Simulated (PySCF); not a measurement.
# Solver options tried on SeN⁻ (triplet), part 3 of 4

PySCF 2.14.0; each run moves one setting of the base script, with the edits that it forces. The steps go on from the part before.

## 7. Smearing width 0.2 hartree

Run 5 changes smearing width: none → 0.2 hartree.

input.py reads:

```python
from pyscf import gto, dft, scf

mol = gto.M(
    atom='Se 0 0 0; N 0 0 1.87',
    basis='cc-pvdz-dk',
    charge=-1,
    spin=2,
    symmetry=True,
    verbose=4,
)
mf = dft.UKS(mol, xc='pbe')
mf = mf.sfx2c1e()
mf = mf.density_fit(auxbasis='def2-universal-jkfit')
mf = scf.addons.smearing_(mf, sigma=0.2, method='fermi')
mf.kernel()
mf.analyze()
print('orbital energies (hartree):', [e[max(0, n-3):n+3].round(4) for e, n in zip(mf.mo_energy, mol.nelec)])
```

Launch:

```bash
$ OMP_NUM_THREADS=1 python input.py
```

The program printed:

```text
[... 30 set-up lines left out, the same as in an earlier log ...]
******** <class 'pyscf.scf.smearing.SmearingDFsfX2C1eSymAdaptedUKS'> ********
method = SmearingDFsfX2C1eSymAdaptedUKS
[... 36 set-up lines left out, the same as in an earlier log ...]
init E= -2484.02543890461
    sigma = 0.2  Optimized mu = -0.13655696092  entropy = 13.0964538904
    Total E(T) = -2482.97046398649  Free energy = -2485.58975476456  E0 = -2484.28010937553
cycle= 1 E= -2482.97046398649  delta_E= 1.05  |g|= 0.175  |ddm|= 1.99
    sigma = 0.2  Optimized mu = 0.16411849544  entropy = 13.2653888498
    Total E(T) = -2482.94279709616  Free energy = -2485.59587486611  E0 = -2484.26933598113
cycle= 2 E= -2482.94279709616  delta_E= 0.0277  |g|= 0.16  |ddm|= 0.517
    sigma = 0.2  Optimized mu = 0.136725456544  entropy = 13.3229399495
    Total E(T) = -2482.93732912403  Free energy = -2485.60191711393  E0 = -2484.26962311898
cycle= 3 E= -2482.93732912403  delta_E= 0.00547  |g|= 0.0935  |ddm|= 0.158
    sigma = 0.2  Optimized mu = 0.131225074106  entropy = 13.2389324627
    Total E(T) = -2482.9547323046  Free energy = -2485.60251879714  E0 = -2484.27862555087
cycle= 4 E= -2482.9547323046  delta_E= -0.0174  |g|= 0.075  |ddm|= 0.0703
    sigma = 0.2  Optimized mu = 0.131132377385  entropy = 13.2752425081
    Total E(T) = -2482.94846382532  Free energy = -2485.60351232694  E0 = -2484.27598807613
cycle= 5 E= -2482.94846382532  delta_E= 0.00627  |g|= 0.00542  |ddm|= 0.03
    sigma = 0.2  Optimized mu = 0.130872547962  entropy = 13.27290455
    Total E(T) = -2482.94893674519  Free energy = -2485.60351765519  E0 = -2484.27622720019
cycle= 6 E= -2482.94893674519  delta_E= -0.000473  |g|= 0.000615  |ddm|= 0.00219
    sigma = 0.2  Optimized mu = 0.130829010939  entropy = 13.2725895946
    Total E(T) = -2482.94899981296  Free energy = -2485.60351773188  E0 = -2484.27625877242
cycle= 7 E= -2482.94899981296  delta_E= -6.31e-05  |g|= 5.55e-05  |ddm|= 0.000346
    sigma = 0.2  Optimized mu = 0.130826986622  entropy = 13.2726090823
    Total E(T) = -2482.94899591601  Free energy = -2485.60351773247  E0 = -2484.27625682424
cycle= 8 E= -2482.94899591601  delta_E= 3.9e-06  |g|= 1.71e-05  |ddm|= 2.67e-05
    sigma = 0.2  Optimized mu = 0.130827197733  entropy = 13.272619059
    Total E(T) = -2482.94899392072  Free energy = -2485.60351773252  E0 = -2484.27625582662
cycle= 9 E= -2482.94899392072  delta_E= 2e-06  |g|= 2.76e-06  |ddm|= 7.83e-06
    sigma = 0.2  Optimized mu = 0.13082712804  entropy = 13.2726177331
    Total E(T) = -2482.94899418591  Free energy = -2485.60351773252  E0 = -2484.27625595921
cycle= 10 E= -2482.94899418591  delta_E= -2.65e-07  |g|= 5.91e-07  |ddm|= 9.98e-07
    sigma = 0.2  Optimized mu = 0.130827104489  entropy = 13.2726175539
    Total E(T) = -2482.94899422173  Free energy = -2485.60351773252  E0 = -2484.27625597713
[... 15 lines of further cycles left out ...]
cycle= 16 E= -2482.94899422113  delta_E= 1.47e-08  |g|= 6.15e-07  |ddm|= 6.83e-08
    sigma = 0.2  Optimized mu = 0.130827132788  entropy = 13.2726175289
    Total E(T) = -2482.94899422674  Free energy = -2485.60351773252  E0 = -2484.27625597963
cycle= 17 E= -2482.94899422674  delta_E= -5.61e-09  |g|= 6.17e-07  |ddm|= 4.51e-08
    sigma = 0.2  Optimized mu = 0.130827134766  entropy = 13.2726176972
    Total E(T) = -2482.94899419307  Free energy = -2485.60351773252  E0 = -2484.27625596279
cycle= 18 E= -2482.94899419307  delta_E= 3.37e-08  |g|= 5.68e-07  |ddm|= 1.35e-07
    sigma = 0.2  Optimized mu = 0.130827124787  entropy = 13.2726175034
    Total E(T) = -2482.94899423183  Free energy = -2485.60351773252  E0 = -2484.27625598218
cycle= 19 E= -2482.94899423183  delta_E= -3.88e-08  |g|= 6.16e-07  |ddm|= 1.61e-07
    sigma = 0.2  Optimized mu = 0.130827126207  entropy = 13.2726175243
    Total E(T) = -2482.94899422766  Free energy = -2485.60351773252  E0 = -2484.27625598009
cycle= 20 E= -2482.94899422766  delta_E= 4.17e-09  |g|= 6.02e-07  |ddm|= 1.88e-08
    sigma = 0.2  Optimized mu = 0.130827083405  entropy = 13.272617441
    Total E(T) = -2482.94899424433  Free energy = -2485.60351773252  E0 = -2484.27625598843
cycle= 21 E= -2482.94899424433  delta_E= -1.67e-08  |g|= 6.36e-07  |ddm|= 2.35e-07
    sigma = 0.2  Optimized mu = 0.130827124163  entropy = 13.2726174233
    Total E(T) = -2482.94899424786  Free energy = -2485.60351773252  E0 = -2484.27625599019
cycle= 22 E= -2482.94899424786  delta_E= -3.53e-09  |g|= 7.22e-07  |ddm|= 2.28e-07
    sigma = 0.2  Optimized mu = 0.130827122351  entropy = 13.2726174521
    Total E(T) = -2482.94899424211  Free energy = -2485.60351773252  E0 = -2484.27625598731
cycle= 23 E= -2482.94899424211  delta_E= 5.75e-09  |g|= 6.81e-07  |ddm|= 2.97e-08
    sigma = 0.2  Optimized mu = 0.13082712101  entropy = 13.27261747
    Total E(T) = -2482.94899423853  Free energy = -2485.60351773252  E0 = -2484.27625598552
cycle= 24 E= -2482.94899423853  delta_E= 3.58e-09  |g|= 6.56e-07  |ddm|= 1.82e-08
    sigma = 0.2  Optimized mu = 0.1308271202  entropy = 13.2726174696
    Total E(T) = -2482.94899423859  Free energy = -2485.60351773252  E0 = -2484.27625598556
cycle= 25 E= -2482.94899423859  delta_E= -6.59e-11  |g|= 6.54e-07  |ddm|= 4.88e-09
    sigma = 0.2  Optimized mu = 0.130827113575  entropy = 13.2726180961
    Total E(T) = -2482.9489941133  Free energy = -2485.60351773252  E0 = -2484.27625592291
Extra cycle  E= -2482.9489941133  delta_E= 1.25e-07  |g|= 1.14e-06  |ddm|= 5.31e-07
converged SCF energy = -2482.9489941133  <S^2> = -3.5527137e-14  2S+1 = 1
**** SCF Summaries ****
Total Energy =                       -2482.948994113296067
One-electron Energy =                -3597.296278818316750
Two-electron Energy =                 1046.997457860657278
Two-electron Coulomb Energy =         1142.218738628960409
DFT Exchange-Correlation Energy =      -95.221280768303032
(Electronic) Entropy                    13.272618096120498
(Electronic) Zero Point Energy       -2484.276255922908149
Free Energy =                        -2485.603517732520231
TODO: total wave-function symmetry for Coov
alpha occupancy for each irrep:     A1  E1x  E1y  E2x  E2y
                                    20    9    9    0    0
beta  occupancy for each irrep:     A1  E1x  E1y  E2x  E2y
                                    20    9    9    0    0
**** MO energy ****
alpha MO #1 (A1 #1), energy= -458.754596100373 occ= 1
alpha MO #2 (A1 #2), energy= -58.7480799667765 occ= 1
alpha MO #3 (A1 #3), energy= -51.6532315766732 occ= 1
alpha MO #4 (E1x #1), energy= -51.6527127118492 occ= 1
alpha MO #5 (E1y #1), energy= -51.6527127118492 occ= 1
alpha MO #6 (A1 #4), energy= -13.7755597268162 occ= 1
alpha MO #7 (A1 #5), energy= -7.55329284061289 occ= 1
alpha MO #8 (A1 #6), energy= -5.33464394165941 occ= 1
alpha MO #9 (E1x #2), energy= -5.33124912466919 occ= 1
alpha MO #10 (E1y #2), energy= -5.33124912466919 occ= 1
alpha MO #11 (A1 #7), energy= -1.66515788950784 occ= 0.999874
alpha MO #12 (E1x #3), energy= -1.66359918767438 occ= 0.999873
alpha MO #13 (E1y #3), energy= -1.66359918767438 occ= 0.999873
alpha MO #14 (E2x #1), energy= -1.66089375760554 occ= 0.999871
alpha MO #15 (E2y #1), energy= -1.66089375760554 occ= 0.999871
alpha MO #16 (A1 #8), energy= -0.477405000897202 occ= 0.954399
alpha MO #17 (A1 #9), energy= -0.299513951221916 occ= 0.895828
alpha MO #18 (A1 #10), energy= -0.0491806306615086 occ= 0.710957
alpha MO #19 (E1x #4), energy= -0.0232223245764023 occ= 0.683574
alpha MO #20 (E1y #4), energy= -0.0232223245764023 occ= 0.683574
alpha MO #21 (E1x #5), energy= 0.0893408269593703 occ= 0.551673
alpha MO #22 (E1y #5), energy= 0.0893408269593703 occ= 0.551673
alpha MO #23 (A1 #11), energy= 0.221360834622726 occ= 0.388726
alpha MO #24 (A1 #12), energy= 0.547997883362179 occ= 0.110479
alpha MO #25 (A1 #13), energy= 0.623216158293159 occ= 0.0785694
alpha MO #26 (E1x #6), energy= 0.640097244463727 occ= 0.072672
alpha MO #27 (E1y #6), energy= 0.640097244463727 occ= 0.072672
alpha MO #28 (E2x #2), energy= 0.736638326252127 occ= 0.0461303
alpha MO #29 (E2y #2), energy= 0.736638326252127 occ= 0.0461303
alpha MO #30 (E1x #7), energy= 0.7450265681526 occ= 0.0443196
alpha MO #31 (E1y #7), energy= 0.7450265681526 occ= 0.0443196
alpha MO #32 (A1 #14), energy= 0.865811561290601 occ= 0.0247246
alpha MO #33 (E1x #8), energy= 0.97882800940755 occ= 0.0142029
alpha MO #34 (E1y #8), energy= 0.97882800940755 occ= 0.0142029
alpha MO #35 (A1 #15), energy= 1.0591187526272 occ= 0.00955151
alpha MO #36 (A1 #16), energy= 1.38866251459582 occ= 0.00185285
alpha MO #37 (E2x #3), energy= 1.93980852330964 occ= 0.000117977
alpha MO #38 (E2y #3), energy= 1.93980852330964 occ= 0.000117977
alpha MO #39 (E1x #9), energy= 2.02405851855227 occ= 7.74224e-05
alpha MO #40 (E1y #9), energy= 2.02405851855227 occ= 7.74224e-05
alpha MO #41 (A1 #17), energy= 2.37768622326644 occ= 1.3213e-05
beta  MO #1 (A1 #1), energy= -458.754596100373 occ= 1
beta  MO #2 (A1 #2), energy= -58.7480799667765 occ= 1
beta  MO #3 (A1 #3), energy= -51.6532315766732 occ= 1
beta  MO #4 (E1x #1), energy= -51.6527127118492 occ= 1
beta  MO #5 (E1y #1), energy= -51.6527127118492 occ= 1
beta  MO #6 (A1 #4), energy= -13.7755597268162 occ= 1
beta  MO #7 (A1 #5), energy= -7.55329284061289 occ= 1
beta  MO #8 (A1 #6), energy= -5.33464394165941 occ= 1
beta  MO #9 (E1x #2), energy= -5.33124912466919 occ= 1
beta  MO #10 (E1y #2), energy= -5.33124912466919 occ= 1
beta  MO #11 (A1 #7), energy= -1.66515788950784 occ= 0.999874
beta  MO #12 (E1x #3), energy= -1.66359918767438 occ= 0.999873
beta  MO #13 (E1y #3), energy= -1.66359918767438 occ= 0.999873
beta  MO #14 (E2x #1), energy= -1.66089375760554 occ= 0.999871
beta  MO #15 (E2y #1), energy= -1.66089375760554 occ= 0.999871
beta  MO #16 (A1 #8), energy= -0.477405000897202 occ= 0.954399
beta  MO #17 (A1 #9), energy= -0.299513951221916 occ= 0.895828
beta  MO #18 (A1 #10), energy= -0.0491806306615086 occ= 0.710957
beta  MO #19 (E1x #4), energy= -0.0232223245764023 occ= 0.683574
beta  MO #20 (E1y #4), energy= -0.0232223245764023 occ= 0.683574
beta  MO #21 (E1x #5), energy= 0.0893408269593703 occ= 0.551673
beta  MO #22 (E1y #5), energy= 0.0893408269593703 occ= 0.551673
beta  MO #23 (A1 #11), energy= 0.221360834622726 occ= 0.388726
beta  MO #24 (A1 #12), energy= 0.547997883362179 occ= 0.110479
beta  MO #25 (A1 #13), energy= 0.623216158293159 occ= 0.0785694
beta  MO #26 (E1x #6), energy= 0.640097244463727 occ= 0.072672
beta  MO #27 (E1y #6), energy= 0.640097244463727 occ= 0.072672
beta  MO #28 (E2x #2), energy= 0.736638326252127 occ= 0.0461303
beta  MO #29 (E2y #2), energy= 0.736638326252127 occ= 0.0461303
beta  MO #30 (E1x #7), energy= 0.7450265681526 occ= 0.0443196
beta  MO #31 (E1y #7), energy= 0.7450265681526 occ= 0.0443196
beta  MO #32 (A1 #14), energy= 0.865811561290601 occ= 0.0247246
beta  MO #33 (E1x #8), energy= 0.97882800940755 occ= 0.0142029
beta  MO #34 (E1y #8), energy= 0.97882800940755 occ= 0.0142029
beta  MO #35 (A1 #15), energy= 1.0591187526272 occ= 0.00955151
beta  MO #36 (A1 #16), energy= 1.38866251459582 occ= 0.00185285
beta  MO #37 (E2x #3), energy= 1.93980852330964 occ= 0.000117977
beta  MO #38 (E2y #3), energy= 1.93980852330964 occ= 0.000117977
beta  MO #39 (E1x #9), energy= 2.02405851855227 occ= 7.74224e-05
beta  MO #40 (E1y #9), energy= 2.02405851855227 occ= 7.74224e-05
beta  MO #41 (A1 #17), energy= 2.37768622326644 occ= 1.3213e-05
 ** Mulliken pop alpha/beta on meta-lowdin orthogonal AOs **
 ** Mulliken pop       alpha | beta **
pop of  0 Se 1s        1.00000 | 1.00000
pop of  0 Se 2s        1.00000 | 1.00000
pop of  0 Se 3s        0.99996 | 0.99996
pop of  0 Se 4s        0.88906 | 0.88906
pop of  0 Se 5s        0.10371 | 0.10371
pop of  0 Se 2px       1.00000 | 1.00000
pop of  0 Se 2py       1.00000 | 1.00000
pop of  0 Se 2pz       1.00000 | 1.00000
pop of  0 Se 3px       0.99997 | 0.99997
pop of  0 Se 3py       0.99997 | 0.99997
pop of  0 Se 3pz       0.99997 | 0.99997
pop of  0 Se 4px       0.62576 | 0.62576
pop of  0 Se 4py       0.62576 | 0.62576
pop of  0 Se 4pz       0.56325 | 0.56325
pop of  0 Se 5px       0.07126 | 0.07126
pop of  0 Se 5py       0.07126 | 0.07126
pop of  0 Se 5pz       0.08976 | 0.08976
pop of  0 Se 3dxy      0.99968 | 0.99968
pop of  0 Se 3dyz      0.99966 | 0.99966
pop of  0 Se 3dz^2     0.99965 | 0.99965
pop of  0 Se 3dxz      0.99966 | 0.99966
pop of  0 Se 3dx2-y2    0.99968 | 0.99968
pop of  0 Se 4dxy      0.04624 | 0.04624
pop of  0 Se 4dyz      0.04396 | 0.04396
pop of  0 Se 4dz^2     0.03143 | 0.03143
pop of  0 Se 4dxz      0.04396 | 0.04396
pop of  0 Se 4dx2-y2    0.04624 | 0.04624
pop of  1 N 1s        0.99996 | 0.99996
pop of  1 N 2s        0.87792 | 0.87792
pop of  1 N 3s        0.01107 | 0.01107
pop of  1 N 2px       0.60043 | 0.60043
pop of  1 N 2py       0.60043 | 0.60043
pop of  1 N 2pz       0.58167 | 0.58167
pop of  1 N 3px       0.02369 | 0.02369
pop of  1 N 3py       0.02369 | 0.02369
pop of  1 N 3pz       0.02407 | 0.02407
pop of  1 N 3dxy      0.00021 | 0.00021
pop of  1 N 3dyz      0.00166 | 0.00166
pop of  1 N 3dz^2     0.00351 | 0.00351
pop of  1 N 3dxz      0.00166 | 0.00166
pop of  1 N 3dx2-y2    0.00021 | 0.00021
In total            21.00000 | 21.00000
 ** Mulliken atomic charges   ( Nelec_alpha | Nelec_beta ) **
charge of  0Se =     -0.49966  (    17.24983     17.24983 )
charge of  1N =     -0.50034  (     3.75017      3.75017 )
Dipole moment(X, Y, Z, Debye): -0.00000, -0.00000, -2.48048
orbital energies (hartree): [array([-0.0232,  0.0893,  0.0893,  0.2214,  0.548 ,  0.6232]), array([-0.0492, -0.0232, -0.0232,  0.0893,  0.0893,  0.2214])]
```

Wall time 5.2 s (1 thread of Intel Xeon 6975P-C, shared host).

The smearing width (0.2 hartree) was meant as a poor choice, so the numbers below may not describe SeN⁻ (triplet) as the base run means it. Result: E(SCF) = -2482.948994 Eh, ⟨S²⟩ = 0.000.

Smearing with one chemical potential does not keep the typed spin. The energy is that at the smeared occupations, without the entropy term. Smearing with one chemical potential need not keep the typed spin, and ⟨S²⟩ has no meaning at fractional occupations. Both spins end with the same levels: the smearing has lost the typed open shell.

(Part 3 of 4 ends here.)
